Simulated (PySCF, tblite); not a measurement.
# C6H7Al: geometry, infrared bands and NMR shifts

Wanted: the infrared bands and NMR shifts of C6H7Al (`C#CC#[C][Al]([CH3])[CH3]`), by calculation.

Programs: tblite 0.8.0 and PySCF 2.14.0, with density-fitted response routines of our own. Each step states its level of theory. These are calculated values for one molecule in the gas phase, unless marked as measured. Atoms are numbered from 0 throughout.

## (1) Starting geometry

14 atoms, charge 0, multiplicity 1; geometry from: force field or distance geometry start.

Bonds of the start (Å): C0–C1 1.22, C1–C2 1.40, C2–C3 1.22, C3–Al4 1.97, Al4–C5 1.99, Al4–C6 2.01, C0–H7 1.06, C5–H8 1.10, C5–H9 1.12, C5–H10 1.13, C6–H11 1.09, C6–H12 1.11, C6–H13 1.11.

## (2) Geometry optimisation with GFN2-xTB

What the job is given:

```
{"job": {"kind": "relax", "xc": "GFN2-xTB", "basis": "xTB"}, "charge": 0, "multiplicity": 1}
C      4.791100     0.153000    -0.164400
C      3.577800     0.144100     0.002200
C      2.193800     0.093300     0.226800
C      0.990400     0.050100     0.394200
Al    -0.946800    -0.079100     0.711600
C     -1.970600     1.631400     0.766600
C     -1.889300    -1.771900     0.175200
H      5.838600     0.159100    -0.304100
H     -1.287300     2.492600     0.764800
H     -2.694700     1.638300     1.615200
H     -2.597200     1.728000    -0.165500
H     -2.838200    -1.544100    -0.320500
H     -1.186500    -2.279400    -0.522400
H     -1.981800    -2.416000     1.077900
```

Started as:

```bash
$ OMP_NUM_THREADS=1 python probes_run.py task.json out
```

The driver reads the jobs from task.json and runs them one after another.

Output:

```text
step      E/eV     max force
  0    -470.72535    2.336
  1    -470.78048    3.127
  2    -470.90752    1.250
  3    -470.92436    3.174
  4    -470.99703    0.788
  5    -471.01228    0.366
  6    -471.02145    0.226
  7    -471.02426    0.167
  8    -471.02856    0.186
  9    -471.03163    0.236
 10    -471.03457    0.159
 11    -471.03698    0.156
 12    -471.03999    0.200
 13    -471.04340    0.265
 14    -471.04623    0.208
 15    -471.04764    0.087
 16    -471.04836    0.083
 17    -471.04928    0.133
 18    -471.05084    0.194
 19    -471.05287    0.186
 20    -471.05477    0.117
 21    -471.05618    0.080
 22    -471.05718    0.122
 23    -471.05787    0.096
 24    -471.05829    0.058
 25    -471.05849    0.035
 26    -471.05861    0.045
 27    -471.05872    0.035
 28    -471.05883    0.039
 29    -471.05899    0.044
 30    -471.05928    0.094
 31    -471.05982    0.151
 32    -471.06061    0.173
 33    -471.06136    0.122
 34    -471.06185    0.051
 35    -471.06217    0.056
 36    -471.06247    0.077
 37    -471.06280    0.072
 38    -471.06306    0.043
 39    -471.06327    0.044
 40    -471.06352    0.077
 41    -471.06396    0.110
 42    -471.06453    0.106
 43    -471.06496    0.055
 44    -471.06515    0.029
 45    -471.06523    0.032
 46    -471.06529    0.035
 47    -471.06536    0.026
 48    -471.06541    0.019
 49    -471.06544    0.012
 50    -471.06545    0.011
 51    -471.06547    0.011
 52    -471.06549    0.012
 53    -471.06550    0.009
```

Relaxation path: (not every step is listed)

| step | energy from step 0 (eV) | largest force (eV/Å) |
| --- | --- | --- |
| 0 | 0.0000 | 2.3359 |
| 1 | -0.0551 | 3.1275 |
| 2 | -0.1822 | 1.2505 |
| 3 | -0.1990 | 3.1744 |
| 4 | -0.2717 | 0.7884 |
| 5 | -0.2869 | 0.3660 |
| 6 | -0.2961 | 0.2262 |
| 7 | -0.2989 | 0.1672 |
| 8 | -0.3032 | 0.1861 |
| 12 | -0.3146 | 0.1995 |
| 16 | -0.3230 | 0.0826 |
| 20 | -0.3294 | 0.1172 |
| 24 | -0.3329 | 0.0579 |
| 28 | -0.3335 | 0.0387 |
| 32 | -0.3353 | 0.1732 |
| 36 | -0.3371 | 0.0772 |
| 40 | -0.3382 | 0.0772 |
| 44 | -0.3398 | 0.0293 |
| 48 | -0.3401 | 0.0190 |
| 49 | -0.3401 | 0.0118 |
| 50 | -0.3401 | 0.0110 |
| 51 | -0.3401 | 0.0112 |
| 52 | -0.3401 | 0.0121 |
| 53 | -0.3401 | 0.0090 |

Close pairs (by a distance rule), those that changed most:

| bond | before (Å) | after (Å) | change (Å) |
| --- | --- | --- | --- |
| C1–C2 | 1.403 | 1.359 | -0.044 |
| C5–H10 | 1.127 | 1.096 | -0.032 |
| Al4–C6 | 2.010 | 1.990 | -0.020 |
| C5–H9 | 1.116 | 1.096 | -0.020 |
| C3–Al4 | 1.967 | 1.948 | -0.019 |
| C0–C1 | 1.225 | 1.206 | -0.019 |
| C6–H13 | 1.113 | 1.096 | -0.017 |
| C6–H12 | 1.113 | 1.096 | -0.016 |

The final coordinates are the input of the step that follows.

## (3) Infrared spectrum with GFN2-xTB

What the job is given:

```
{"job": {"kind": "ir", "xc": "GFN2-xTB", "basis": "xTB"}, "charge": 0, "multiplicity": 1}
C      4.733199     0.151981    -0.084039
C      3.531823     0.125196     0.016683
C      2.178176     0.090645     0.129255
C      0.959504     0.060605     0.229436
Al    -0.980480    -0.019773     0.385617
C     -1.956498     1.676829     0.744981
C     -1.825813    -1.808424     0.171400
H      5.777593     0.177679    -0.171985
H     -1.248382     2.502609     0.880038
H     -2.573372     1.638199     1.649486
H     -2.629669     1.968543    -0.068750
H     -2.837472    -1.771160    -0.247604
H     -1.224573    -2.438485    -0.494420
H     -1.904714    -2.354917     1.117761
```

Output:

```text
mode    cm-1     km/mol
  1      17.5      0.01
  2      31.2      0.05
  3      41.1      0.24
  4      62.5      2.02
  5     110.6      2.36
  6     143.8      9.78
  7     178.0      0.00
  8     226.0     18.68
  9     234.5      3.07
 10     389.2      9.27
 11     403.3      0.87
 12     405.1      0.69
 13     483.4      0.06
 14     508.6     47.33
 15     539.0     20.45
 16     617.2    132.19
 17     635.6     15.81
 18     637.4      3.33
 19     643.5    468.01
 20     693.6    201.04
 21    1012.9     73.13
 22    1298.7      2.43
 23    1304.1      0.80
 24    1444.9      0.61
 25    1448.3      2.81
 26    1454.3      0.61
 27    1455.7      1.22
 28    2147.5     53.89
 29    2239.3     25.23
 30    2916.0     15.26
 31    2918.2     27.31
 32    2919.7     50.29
 33    2922.4     51.90
 34    2932.5     40.30
 35    2933.8     25.74
 36    3401.2      3.21
```

The strongest bands and the atoms that carry them (share of the mass-weighted mode):

| cm⁻¹ | km/mol | atoms |
| --- | --- | --- |
| 509 | 47.3 | H11 22 %, H8 20 %, H12 15 %, C6 11 % |
| 617 | 132.2 | H13 19 %, H10 16 %, H9 14 %, Al4 12 % |
| 644 | 468.0 | Al4 36 %, C6 13 %, C5 13 %, H11 12 % |
| 694 | 201.0 | Al4 49 %, C5 19 %, C6 19 % |
| 1013 | 73.1 | C3 38 %, C0 24 %, C2 23 % |
| 2148 | 53.9 | C3 35 %, C2 35 %, C1 14 %, C0 13 % |
| 2920 | 50.3 | H12 22 %, H8 20 %, H10 18 %, H11 14 % |
| 2922 | 51.9 | H11 27 %, H9 24 %, H10 22 %, H13 17 % |

## (4) Shielding tensors: PBE0/pcSseg-1

Same as in step 3 but for these lines:

```diff
@@ -1,2 +1,2 @@
-{"job": {"kind": "ir", "xc": "GFN2-xTB", "basis": "xTB"}, "charge": 0, "multiplicity": 1}
+{"job": {"kind": "nmr", "xc": "PBE0", "basis": "pcSseg-1"}, "charge": 0, "multiplicity": 1}
 C      4.733199     0.151981    -0.084039
```

With the program's defaults for keys left out, this is: GIAO PBE0/pcSseg-1 NMR shielding, non-relativistic, gas phase.

Output:

```text
coarse grid: 12480 points
cycle   1  E = -474.6064792539  dE =  5.870e-01  |g| = 5.769e-01  |ddm| = 3.728e+00
cycle   2  E = -474.5875153879  dE =  1.896e-02  |g| = 6.253e-01  |ddm| = 1.096e+00
cycle   3  E = -474.6856984914  dE = -9.818e-02  |g| = 1.691e-01  |ddm| = 5.977e-01
cycle   4  E = -474.6936536333  dE = -7.955e-03  |g| = 4.864e-02  |ddm| = 1.740e-01
cycle   5  E = -474.6942887327  dE = -6.351e-04  |g| = 1.209e-02  |ddm| = 4.688e-02
cycle   6  E = -474.6943265415  dE = -3.781e-05  |g| = 2.296e-03  |ddm| = 1.430e-02
cycle   7  E = -474.6943269036  dE = -3.622e-07  |g| = 1.936e-03  |ddm| = 2.819e-03
final grid: 116744 points
cycle   8  E = -474.7371973145  dE = -1.925e-05  |g| = 8.017e-03  |ddm| = 9.383e-02
cycle   9  E = -474.7371760129  dE =  2.130e-05  |g| = 1.228e-02  |ddm| = 1.496e-02
cycle  10  E = -474.7372108498  dE = -3.484e-05  |g| = 3.191e-03  |ddm| = 9.580e-03
cycle  11  E = -474.7372134945  dE = -2.645e-06  |g| = 2.755e-04  |ddm| = 2.367e-03
cycle  12  E = -474.7372135122  dE = -1.774e-08  |g| = 7.190e-05  |ddm| = 3.531e-04
cycle  13  E = -474.7372135129  dE = -6.675e-10  |g| = 5.258e-05  |ddm| = 1.124e-04
cycle  14  E = -474.7372135136  dE = -7.352e-10  |g| = 1.535e-05  |ddm| = 5.277e-05
converged SCF energy = -474.7372135136

GIAO shielding tensors (ppm)
atom      isotropic    diamagn.    paramagn.     s11        s22        s33       span
  0 C      113.122     263.887    -150.765     34.360     41.079    263.928    229.568
  1 C      112.442     244.254    -131.812     22.888     24.156    290.282    267.394
  2 C       83.005     249.448    -166.443     -4.953     -0.290    254.258    259.212
  3 C       88.454     259.017    -170.564    -16.173     -9.301    290.834    307.007
  4 Al     309.030     799.319    -490.289    184.521    358.199    384.372    199.851
  5 C      192.293     251.971     -59.678    181.421    196.469    198.990     17.569
  6 C      191.994     251.966     -59.972    182.674    192.936    200.371     17.697
  7 H       30.342      34.436      -4.093     25.075     25.095     40.856     15.782
  8 H       31.449      30.454       0.995     26.689     29.446     38.211     11.521
  9 H       31.742      28.854       2.888     27.773     28.605     38.847     11.075
 10 H       31.746      29.548       2.198     27.851     28.491     38.897     11.046
 11 H       31.650      29.191       2.459     27.365     28.909     38.676     11.311
 12 H       31.519      30.744       0.774     26.941     29.376     38.238     11.297
 13 H       31.774      29.332       2.442     28.033     28.396     38.894     10.861
```

It took 30 s on 1 thread of Intel Xeon at 2.70GHz, shared host; peak memory 0.72 GiB.

The references, computed at this level on geometries of the same kind, shield at (ppm): ¹H TMS 31.72, ¹³C TMS 186.9, ²⁷Al AlH4- 490.0. Their shielding less the atom's gives the shift. The references are single molecules in the gas phase. Shifts against hydride references such as AlH4− lie on their own scale. Atoms listed in one row are averaged.

| atoms | environment | σ (ppm) | δ (ppm) |
| --- | --- | --- | --- |
| C2 | alkyne carbon | 83.0 | 103.9 |
| C3 | alkyne carbon | 88.5 | 98.5 |
| C1 | alkyne carbon | 112.4 | 74.5 |
| C0 | terminal alkyne carbon | 113.1 | 73.8 |
| C5, C6 | methyl carbon bonded to Al | 192.1 | -5.2 |
| H7 | hydrogen on a terminal alkyne carbon | 30.34 | 1.37 |
| H8, H9, H10, H11, H12, H13 | hydrogen on a methyl carbon bonded to Al | 31.65 | 0.07 |
| Al4 | aluminium bonded to 3 C | 309.0 | 180.9 |

The run also stored atomic charges by several schemes (e):

| atoms | Mulliken | IAO | Hirshfeld | ESP fit |
| --- | --- | --- | --- | --- |
| C0 | -0.41 | -0.19 | -0.07 | -0.41 |
| C1 | 0.28 | -0.03 | -0.04 | 0.10 |
| C2 | 0.27 | -0.02 | -0.04 | 0.11 |
| C3 | -0.51 | -0.35 | -0.20 | -0.59 |
| Al4 | 0.92 | 1.04 | 0.60 | 1.24 |
| C5, C6 | -0.71 | -0.80 | -0.28 | -1.02 |

Mayer bond orders: C0–C1 2.19, C1–C2 0.89, C2–C3 2.04, C3–Al4 0.94, Al4–C5 0.91, Al4–C6 0.91.

## (5) Summary of results

| quantity | value |
| --- | --- |
| strongest single infrared mode (GFN2-xTB) | 644 cm⁻¹, 468 km/mol |
| zero-point energy (GFN2-xTB) | 59.7 kcal/mol |
| ¹³C shifts against TMS (PBE0/pcSseg-1, means over atoms taken as alike) | 103.9, 98.5, 74.5, 73.8, -5.2 ppm |
| ¹H shifts against TMS (PBE0/pcSseg-1, means over atoms taken as alike) | 1.37, 0.07 ppm |
| ²⁷Al shifts against AlH4- (PBE0/pcSseg-1) | 180.9 ppm |

**Reading.** Over 53 steps the energy fell by 0.340 eV; of the close pairs, C1–C2 changed most, 1.403 to 1.359 Å. All 36 modes are real, so the xTB geometry is a minimum. The strongest single mode, at 644 cm⁻¹, has its largest shares on Al4, C6, C5 and H11 (the list is cut at 4 atoms). GFN2-xTB is a fitted tight-binding method: band positions and strengths are rough. Its intensities can rank the bands wrongly. At PBE0/pcSseg-1: The widest tensor belongs to C3: span 307 ppm, with a paramagnetic part of -171 ppm.
